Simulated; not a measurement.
# RaTe (rocksalt): other levels of theory at one geometry

One table from this session's results is given with a row withheld; the runs are named, their logs left out.

Computed with an electronic-structure code (DFT at several levels, plane waves, PAW, unless a step's input says otherwise).

2 further runs of the same task are left out: 2 that didn't finish.

## The structure to begin with

The structure is cubic, space group Fm-3m (No. 225). The conventional cell has a = 7.269 Å, b = 7.269 Å, c = 7.269 Å, α = 90.00°, β = 90.00°, γ = 90.00°. Ra (site symmetry m-3m) is surrounded by 6 Te at 3.63 Å. Around Te (site symmetry m-3m) lie 6 Ra at 3.63 Å.

Coordinates:

```cif
data_structure
_symmetry_space_group_name_H-M 'P 1'
_symmetry_Int_Tables_number 1
_cell_length_a 5.1397
_cell_length_b 5.1397
_cell_length_c 5.1397
_cell_angle_alpha 60.000
_cell_angle_beta 60.000
_cell_angle_gamma 60.000
_cell_volume 96.00
loop_
_atom_site_label
_atom_site_type_symbol
_atom_site_fract_x
_atom_site_fract_y
_atom_site_fract_z
_atom_site_occupancy
Ra1 Ra 0.50000 0.50000 0.50000 1
Te1 Te 0.00000 0.00000 0.00000 1
```

This cell comes from an earlier session at PBE: 48.002 Å³/atom at -0.02 GPa, on a 6×6×6 mesh, mesh gap 1.90 eV.

Levels to run: PBE+SOC; r²SCAN; PBEsol; LDA. Hardware: 2 threads of Arm Neoverse N1, shared host.

The first run:

Contents of input.yaml:

```yaml
crystal:
  lattice:
    - [0.0, 3.6343007912, 3.6343007912]
    - [3.6343007912, 0.0, 3.6343007912]
    - [3.6343007912, 3.6343007912, 0.0]
  atoms:
    - { symbol: Ra, position: [0.5, 0.5, 0.5] }
    - { symbol: Te, position: [0.0, 0.0, 0.0] }
basis:
  ecutwfc: 600
  ecutrho_ratio: 5
kpoints:
  mp_grid: { grid: [6, 6, 6] }
hamiltonian:
  xc: pbe
scf:
  occupations: { method: gaussian, width: 0.05 }
output:
  forces: true
  stress: true
  eigenvalues: true
  populations: true
  dos: { projected: true, de: 0.02 }
  write_density: true
  write_potential: true
  elf: true
  volumetric_format: npy
magnetization:
  noncollinear: true
  spin_orbit: true
```

Launch:

```
$ dft run input.yaml --threads 2 --pin off --max-ram 3072MiB --backend cpu --events-out ev --progress --plain --runs-dir out
```

Steps of the session up to this table: PBE+SOC; r²SCAN; PBEsol; LDA.

One of the session's tables, all rows but one given; the rest of the session is left out.

| level | gap on the mesh (eV) | pressure (GPa) |
| --- | --- | --- |
| PBE | 1.90 | 0.0 |
| LDA | ? | ? |
| PBEsol | 1.81 | -1.4 |
| PBE+SOC | 1.62 | -0.1 |
| r²SCAN | 2.25 | 0.0 |

Q: Estimate the row for LDA from the others.

**Answer.** gap on the mesh (eV): 1.77; pressure (GPa): -2.3. In the column «gap on the mesh (eV)» it lies between PBE+SOC (1.62) and PBEsol (1.81).

The pressure runs from -2.3 GPa (LDA) to 0.0 GPa (PBE); a negative pressure means that level wants a smaller cell, a positive one a larger cell. The gap is widest with r²SCAN (2.25 eV) and narrowest with PBE+SOC (1.62 eV). Total energies of different levels have different zeros and can't be compared.
